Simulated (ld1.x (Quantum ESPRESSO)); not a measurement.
# Cu: generating and testing a TM potential, part 2 of 2

Task: generate the file, and judge it by its errors in other configurations, its logarithmic derivatives, its ghosts and its cutoff.

ld1.x (Quantum ESPRESSO) 7.5; PBE, fully relativistic. The steps go on from the part before.

### 3 Configuration tests

File Cu.test.in:

```
 &input
   title='Cu', zed=29., rel=2, dft='PBE', iswitch=2,
   config='[Ar] 3d10 4s1 4p0', rel_dist='average'
 /
 &test
   file_pseudo='Cu.UPF', nconf=8,
   configts(1)='3d10 4s1 4p0',
   configts(2)='3d10 4s0 4p0',
   configts(3)='3d9 4s0 4p0',
   configts(4)='3d8 4s0 4p0',
   configts(5)='3d9 4s2 4p0',
   configts(6)='3d10 4s0 4p1',
   configts(7)='3d7 4s0 4p0',
   configts(8)='3d10 4s0.5 4p0'
 /
```

Launch:

```bash
$ ld1.x < Cu.test.in > Cu.test.out
```

Cu.test.out, the pseudopotential blocks, each with the warnings that came before it:

```text
     BEWARE! Errors in PS-KS equations
     Warning: n=3, l=2 expected 0 nodes, found 1
     ---------------------- Testing the pseudopotential ----------------------

     Cu
     dirac relativistic calculation

     atomic number is 29.00   valence charge is 11.00
     dft =PBE   lsd =0 sic =0 latt =0  beta=0.20 tr2=1.0E-14
     mesh =1199 r(mesh) = 100.25372 xmin = -7.00 dx = 0.01250

     n l  j  nl             e AE (Ry)       e PS (Ry)    De AE-PS (Ry)
     3 2 1.5 3D   1( 4.00)       -0.38235       -0.38226       -0.00010
     3 2 2.5 3D   1( 6.00)       -0.36251       -0.36257        0.00006
     1 0 0.5 4S   1( 1.00)       -0.33881       -0.33881       -0.00000
     2 1 0.5 4P   1( 0.00)       -0.05300       -0.05127       -0.00172
     2 1 1.5 4P   1( 0.00)       -0.05044       -0.05127        0.00083

     eps = 9.4E-15  iter = 27

     Etot =   -3309.806908 Ry,   -1654.903454 Ha,  -45032.217090 eV
     Etotps =   -98.868966 Ry,     -49.434483 Ha,   -1345.180813 eV

     Ekin =     164.911641 Ry,      82.455821 Ha,    2243.737181 eV
     Encl =    -189.864720 Ry,     -94.932360 Ha,   -2583.241119 eV
     Ehrt =      99.537955 Ry,      49.768977 Ha,    1354.282869 eV
     Ecxc =     -15.861139 Ry,      -7.930569 Ha,    -215.801786 eV
     Epseu=    -157.592703 Ry,     -78.796352 Ha,   -2144.157958 eV

     ---------------------- End of pseudopotential test ----------------------

     ---------------------- Testing the pseudopotential ----------------------

     Cu
     dirac relativistic calculation

     atomic number is 29.00   valence charge is 11.00
     dft =PBE   lsd =0 sic =0 latt =0  beta=0.20 tr2=1.0E-14
     mesh =1199 r(mesh) = 100.25372 xmin = -7.00 dx = 0.01250

     n l  j  nl             e AE (Ry)       e PS (Ry)    De AE-PS (Ry)
     3 2 1.5 3D   1( 4.00)       -1.01595       -1.00960       -0.00635  !
     3 2 2.5 3D   1( 6.00)       -0.99589       -0.98978       -0.00611  !
     1 0 0.5 4S   1( 0.00)       -0.87403       -0.87291       -0.00112
     2 1 0.5 4P   1( 0.00)       -0.48588       -0.48266       -0.00322
     2 1 1.5 4P   1( 0.00)       -0.47925       -0.48266        0.00341

     eps = 2.1E-15  iter =  9

     Etot =   -3309.207997 Ry,   -1654.603998 Ha,  -45024.068481 eV
     Etotps =   -98.270215 Ry,     -49.135107 Ha,   -1337.034384 eV
     dEtot_ae =       0.598912 Ry
     dEtot_ps =       0.598752 Ry,   Delta E=       0.000160 Ry

     Ekin =     166.573956 Ry,      83.286978 Ha,    2266.354124 eV
     Encl =    -182.749769 Ry,     -91.374885 Ha,   -2486.437278 eV
     Ehrt =      92.914712 Ry,      46.457356 Ha,    1264.169062 eV
     Ecxc =     -15.563200 Ry,      -7.781600 Ha,    -211.748119 eV
     Epseu=    -159.445914 Ry,     -79.722957 Ha,   -2169.372174 eV

     ---------------------- End of pseudopotential test ----------------------

     ---------------------- Testing the pseudopotential ----------------------

     Cu
     dirac relativistic calculation

     atomic number is 29.00   valence charge is 11.00
     dft =PBE   lsd =0 sic =0 latt =0  beta=0.20 tr2=1.0E-14
     mesh =1199 r(mesh) = 100.25372 xmin = -7.00 dx = 0.01250

     n l  j  nl             e AE (Ry)       e PS (Ry)    De AE-PS (Ry)
     3 2 1.5 3D   1( 3.60)       -2.19072       -2.23957        0.04885  !
     3 2 2.5 3D   1( 5.40)       -2.16867       -2.21711        0.04845  !
     1 0 0.5 4S   1( 0.00)       -1.64228       -1.63113       -0.01115  !
     2 1 0.5 4P   1( 0.00)       -1.13644       -1.13388       -0.00256
     2 1 1.5 4P   1( 0.00)       -1.12402       -1.13388        0.00986  !

     eps = 1.5E-15  iter =  9

     Etot =   -3307.640043 Ry,   -1653.820021 Ha,  -45002.735383 eV
     Etotps =   -96.685343 Ry,     -48.342671 Ha,   -1315.471105 eV
     dEtot_ae =       2.166865 Ry
     dEtot_ps =       2.183623 Ry,   Delta E=      -0.016758 Ry

     Ekin =     161.654869 Ry,      80.827434 Ha,    2199.426536 eV
     Encl =    -169.848434 Ry,     -84.924217 Ha,   -2310.905669 eV
     Ehrt =      80.952498 Ry,      40.476249 Ha,    1101.414843 eV
     Ecxc =     -14.523187 Ry,      -7.261593 Ha,    -197.598019 eV
     Epseu=    -154.921089 Ry,     -77.460545 Ha,   -2107.808796 eV

     ---------------------- End of pseudopotential test ----------------------

     Warning: n=1, l=0 expected 0 nodes, found 1
     ---------------------- Testing the pseudopotential ----------------------

     Cu
     dirac relativistic calculation

     atomic number is 29.00   valence charge is 11.00
     dft =PBE   lsd =0 sic =0 latt =0  beta=0.20 tr2=1.0E-14
     mesh =1199 r(mesh) = 100.25372 xmin = -7.00 dx = 0.01250

     n l  j  nl             e AE (Ry)       e PS (Ry)    De AE-PS (Ry)
     3 2 1.5 3D   1( 3.20)       -3.60917       -3.75365        0.14447  !
     3 2 2.5 3D   1( 4.80)       -3.58500       -3.72817        0.14318  !
     1 0 0.5 4S   1( 0.00)       -2.53746       -2.50885       -0.02861  !
     2 1 0.5 4P   1( 0.00)       -1.92780       -1.94722        0.01941  !
     2 1 1.5 4P   1( 0.00)       -1.90908       -1.94722        0.03814  !

     eps = 1.9E-16  iter =  9

     Etot =   -3304.772160 Ry,   -1652.386080 Ha,  -44963.715854 eV
     Etotps =   -93.723625 Ry,     -46.861813 Ha,   -1275.174882 eV
     dEtot_ae =       5.034748 Ry
     dEtot_ps =       5.145341 Ry,   Delta E=      -0.110593 Ry

     Ekin =     153.392861 Ry,      76.696430 Ha,    2087.016194 eV
     Encl =    -154.627761 Ry,     -77.313881 Ha,   -2103.817869 eV
     Ehrt =      67.702861 Ry,      33.851430 Ha,     921.144350 eV
     Ecxc =     -13.166294 Ry,      -6.583147 Ha,    -179.136553 eV
     Epseu=    -147.025292 Ry,     -73.512646 Ha,   -2000.381004 eV

     ---------------------- End of pseudopotential test ----------------------

     ---------------------- Testing the pseudopotential ----------------------

     Cu
     dirac relativistic calculation

     atomic number is 29.00   valence charge is 11.00
     dft =PBE   lsd =0 sic =0 latt =0  beta=0.20 tr2=1.0E-14
     mesh =1199 r(mesh) = 100.25372 xmin = -7.00 dx = 0.01250

     n l  j  nl             e AE (Ry)       e PS (Ry)    De AE-PS (Ry)
     3 2 1.5 3D   1( 3.60)       -0.71254       -0.76471        0.05217  !
     3 2 2.5 3D   1( 5.40)       -0.69095       -0.74266        0.05171  !
     1 0 0.5 4S   1( 2.00)       -0.42713       -0.42611       -0.00102
     2 1 0.5 4P   1( 0.00)       -0.08885       -0.08546       -0.00338
     2 1 1.5 4P   1( 0.00)       -0.08478       -0.08546        0.00068

     eps = 1.8E-16  iter = 18

     Etot =   -3309.662052 Ry,   -1654.831026 Ha,  -45030.246223 eV
     Etotps =   -98.700998 Ry,     -49.350499 Ha,   -1342.895488 eV
     dEtot_ae =       0.144856 Ry
     dEtot_ps =       0.167968 Ry,   Delta E=      -0.023112 Ry

     Ekin =     159.356926 Ry,      79.678463 Ha,    2168.161431 eV
     Encl =    -186.252298 Ry,     -93.126149 Ha,   -2534.091615 eV
     Ehrt =      95.638425 Ry,      47.819212 Ha,    1301.227060 eV
     Ecxc =     -15.340009 Ry,      -7.670004 Ha,    -208.711451 eV
     Epseu=    -152.104042 Ry,     -76.052021 Ha,   -2069.480914 eV

     ---------------------- End of pseudopotential test ----------------------

     ---------------------- Testing the pseudopotential ----------------------

     Cu
     dirac relativistic calculation

     atomic number is 29.00   valence charge is 11.00
     dft =PBE   lsd =0 sic =0 latt =0  beta=0.20 tr2=1.0E-14
     mesh =1199 r(mesh) = 100.25372 xmin = -7.00 dx = 0.01250

     n l  j  nl             e AE (Ry)       e PS (Ry)    De AE-PS (Ry)
     3 2 1.5 3D   1( 4.00)       -0.53775       -0.53389       -0.00386
     3 2 2.5 3D   1( 6.00)       -0.51778       -0.51411       -0.00367
     1 0 0.5 4S   1( 0.00)       -0.44608       -0.44491       -0.00117
     2 1 0.5 4P   1( 0.33)       -0.12844       -0.12605       -0.00239
     2 1 1.5 4P   1( 0.67)       -0.12487       -0.12605        0.00118

     eps = 9.9E-15  iter = 16

     Etot =   -3309.502894 Ry,   -1654.751447 Ha,  -45028.080769 eV
     Etotps =   -98.565390 Ry,     -49.282695 Ha,   -1341.050447 eV
     dEtot_ae =       0.304014 Ry
     dEtot_ps =       0.303576 Ry,   Delta E=       0.000438 Ry

     Ekin =     166.106050 Ry,      83.053025 Ha,    2259.987936 eV
     Encl =    -188.093386 Ry,     -94.046693 Ha,   -2559.140890 eV
     Ehrt =      97.896784 Ry,      48.948392 Ha,    1331.953602 eV
     Ecxc =     -15.761405 Ry,      -7.880702 Ha,    -214.444839 eV
     Epseu=    -158.713432 Ry,     -79.356716 Ha,   -2159.406256 eV

     ---------------------- End of pseudopotential test ----------------------

     ---------------------- Testing the pseudopotential ----------------------

     Cu
     dirac relativistic calculation

     atomic number is 29.00   valence charge is 11.00
     dft =PBE   lsd =0 sic =0 latt =0  beta=0.20 tr2=1.0E-14
     mesh =1199 r(mesh) = 100.25372 xmin = -7.00 dx = 0.01250

     n l  j  nl             e AE (Ry)       e PS (Ry)    De AE-PS (Ry)
     3 2 1.5 3D   1( 2.80)       -5.22910       -5.48459        0.25549  !
     3 2 2.5 3D   1( 4.20)       -5.20268       -5.45586        0.25317  !
     1 0 0.5 4S   1( 0.00)       -3.53858       -3.47633       -0.06225  !
     2 1 0.5 4P   1( 0.00)       -2.83630       -2.90938        0.07308  !
     2 1 1.5 4P   1( 0.00)       -2.81094       -2.90938        0.09845  !

     eps = 2.2E-16  iter =  9

     Etot =   -3300.383724 Ry,   -1650.191862 Ha,  -44904.008138 eV
     Etotps =   -89.136549 Ry,     -44.568274 Ha,   -1212.764531 eV
     dEtot_ae =       9.423184 Ry
     dEtot_ps =       9.732417 Ry,   Delta E=      -0.309233 Ry

     Ekin =     142.067634 Ry,      71.033817 Ha,    1932.928636 eV
     Encl =    -137.828901 Ry,     -68.914451 Ha,   -1875.257731 eV
     Ehrt =      54.269361 Ry,      27.134681 Ha,     738.372277 eV
     Ecxc =     -11.587379 Ry,      -5.793690 Ha,    -157.654325 eV
     Epseu=    -136.057265 Ry,     -68.028632 Ha,   -1851.153388 eV

     ---------------------- End of pseudopotential test ----------------------

     ---------------------- Testing the pseudopotential ----------------------

     Cu
     dirac relativistic calculation

     atomic number is 29.00   valence charge is 11.00
     dft =PBE   lsd =0 sic =0 latt =0  beta=0.20 tr2=1.0E-14
     mesh =1199 r(mesh) = 100.25372 xmin = -7.00 dx = 0.01250

     n l  j  nl             e AE (Ry)       e PS (Ry)    De AE-PS (Ry)
     3 2 1.5 3D   1( 4.00)       -0.68313       -0.68056       -0.00257
     3 2 2.5 3D   1( 6.00)       -0.66319       -0.66082       -0.00237
     1 0 0.5 4S   1( 0.50)       -0.59514       -0.59519        0.00004
     2 1 0.5 4P   1( 0.00)       -0.25444       -0.25187       -0.00257
     2 1 1.5 4P   1( 0.00)       -0.24984       -0.25187        0.00203

     eps = 2.4E-15  iter = 24

     Etot =   -3309.574474 Ry,   -1654.787237 Ha,  -45029.054654 eV
     Etotps =   -98.636492 Ry,     -49.318246 Ha,   -1342.017836 eV
     dEtot_ae =       0.232435 Ry
     dEtot_ps =       0.232475 Ry,   Delta E=      -0.000040 Ry

     Ekin =     165.685306 Ry,      82.842653 Ha,    2254.263424 eV
     Encl =    -186.483802 Ry,     -93.241901 Ha,   -2537.241388 eV
     Ehrt =      96.318744 Ry,      48.159372 Ha,    1310.483271 eV
     Ecxc =     -15.715391 Ry,      -7.857696 Ha,    -213.818789 eV
     Epseu=    -158.441348 Ry,     -79.220674 Ha,   -2155.704354 eV

     ---------------------- End of pseudopotential test ----------------------
```

Excitation and ionisation energies from 3d10 4s1 4p0, with the error of the potential. A star marks tests that logged a warning.

```tsv
valence configuration	charge	ΔE all-electron (eV)	error AE − PS (meV)
3d10 4s0 4p0	+1	8.149	+2.2
3d9 4s0 4p0	+2	29.482	-228
3d8 4s0 4p0 *	+3	68.501	-1505
3d9 4s2 4p0	0	1.971	-314
3d10 4s0 4p1	0	4.136	+6.0
3d7 4s0 4p0	+4	128.209	-4207
3d10 4s0.5 4p0	+0.5	3.162	-0.5
```

### 4 Logarithmic derivatives

Taken from the files of the generation run. The phase is arctan(r·u′/u) with u = r·R, unwrapped, with energies in Ry. A pole is an energy at which the radial function vanishes at the test radius. The pseudo phase is shifted by a multiple of π to meet the all-electron one at the reference energy. Levels narrower than the energy grid can be missing from the poles. The last column is the largest difference on the grid between −1 and +1 Ry.

| channel | radius (bohr) | reference (Ry) | poles AE | poles PS | window around the reference with phases within 0.05 rad (Ry) | largest difference near zero (rad) |
| --- | --- | --- | --- | --- | --- | --- |
| s | 4.54 | -0.34 | -0.20, 1.81 | -0.20, 1.91 | below 0.6 | 0.058 |
| p1/2 | 4.54 | -0.05 | 0.30, 2.37 | 0.31, 2.21 | below 0.9 | 0.036 |
| p3/2 | 4.54 | -0.05 | 0.31, 2.39 | 0.31, 2.21 | below 0.9 | 0.053 |
| d3/2 | 4.54 | -0.38 | -0.37, 1.17, 3.49 | -0.37, 1.26, 4.00 | below 0.3 | 0.095 |
| d5/2 | 4.54 | -0.36 | -0.35, 1.17, 3.50 | -0.35, 1.27, 4.01 | below 0.3 | 0.093 |

Phases (rad) along the scan:

```csv
E (Ry),d3/2 AE,d3/2 PS,p3/2 AE,p3/2 PS
-2.00,1.420,1.420,1.411,1.411
-1.52,1.400,1.400,1.385,1.385
-1.04,1.368,1.368,1.341,1.341
-0.56,1.303,1.303,1.233,1.232
-0.08,-1.953,-1.951,-0.007,-0.025
0.40,-3.018,-2.923,-1.630,-1.637
0.88,-4.568,-4.531,-1.969,-2.022
1.36,-4.780,-4.742,-4.107,-4.269
1.84,-5.014,-4.888,-4.589,-4.627
2.32,-7.158,-5.451,-4.701,-4.734
2.80,-7.719,-7.529,-4.775,-4.830
3.28,-7.825,-7.752,-4.877,-5.116
3.76,-7.888,-7.828,-5.328,-7.441
4.24,-7.962,-7.878,-7.510,-7.740
4.72,-8.160,-7.930,-7.738,-7.817
```

### 5 Plane-wave convergence, by spherical Bessel functions

A separate test, outside the generator: the pseudo-atom's Hamiltonian at the reference potential is diagonalised in spherical Bessel functions j_l(qr) that vanish at 20 bohr, with q² up to the cutoff.

All-electron valence levels (Ry): 4s -0.3388, 3d3/2 -0.3824, 3d5/2 -0.3625, 4p1/2 -0.0530, 4p3/2 -0.0504. The lowest levels of each channel (Ry) by cutoff; the last column sums, over occupied levels, occupation times the distance from the level at 400 Ry. A positive value at high cutoff is not a bound level.

```csv
cutoff (Ry),s #1,s #2,d3/2 #1,d5/2 #1,p1/2 #1,p3/2 #1,f #1,Σ f·Δε (mRy)
8,-16.9482,-0.3144,0.0631,0.0631,-0.0512,-0.0512,0.1121,4359.7
15,-19.1045,-0.3182,0.0631,0.0631,-0.0512,-0.0512,0.1121,4356.0
25,-37.3837,-0.3339,0.0631,0.0631,-0.0512,-0.0512,0.1121,4340.1
40,-44.2953,-0.3373,0.0631,0.0631,-0.0512,-0.0512,0.1121,4336.3
55,-47.3163,-0.3383,0.0630,0.0630,-0.0512,-0.0512,0.1121,4334.9
90,-48.8399,-0.3387,0.0625,0.0625,-0.0512,-0.0512,0.1121,4329.2
120,-49.2506,-0.3388,-0.0286,-0.0211,-0.0512,-0.0512,0.1121,3463.0
180,-49.4367,-0.3388,-0.3618,-0.3430,-0.0512,-0.0512,0.1121,198.4
230,-49.4776,-0.3388,-0.3815,-0.3618,-0.0512,-0.0512,0.1121,7.1
260,-49.4800,-0.3388,-0.3820,-0.3623,-0.0512,-0.0512,0.1121,2.0
400,-49.4917,-0.3388,-0.3822,-0.3625,-0.0512,-0.0512,0.1121,0.0
```

The sum stays within 10 mRy from 230 Ry and within 1 mRy only somewhere over 300 Ry. The sum leaves out empty levels, which can need more. Ghost test: ghost state, bound below the all-electron valence or empty levels of the same l: s at -673.4 eV.

### 6 Summary of results

This closing draws on all 2 parts.

| quantity | value |
| --- | --- |
| cutoffs for 10 and 1 mRy, occupied levels | 230 Ry and over 300 Ry |
| bound ghosts | s at -673.37 eV |
| largest test error (AE − PS) | -4207 meV, for 3d7 4s0 4p0 |
| largest phase difference near zero energy, channels read | 0.095 rad |

**Reading.** A bound ghost (s) makes it unfit for use: electrons can fall into a state that the atom doesn't have. The worst unpolarised test, 3d7 4s0 4p0, is off by 4207 meV on 128.2 eV; by total energies transferability rates as poor. That test lies far up in energy; among those under 40 eV, nearer to bonding, the largest error is 314 meV. It counts as very hard, with 230 Ry needed at the looser tolerance. The tighter tolerance needs over 300 Ry, and converged work needs a cutoff nearer that. The slowest occupied level is 3d: taken alone it needs 230 Ry to come within 1 mRy, against 50 Ry for 4s. Near zero energy the largest phase difference among the channels read is 0.10 rad, in the d3/2 channel. These are tests on the free atom; a crystal test is still owed.

Time and hardware: the calculation behind this took 2 s of wall time on one thread (processor not recorded).
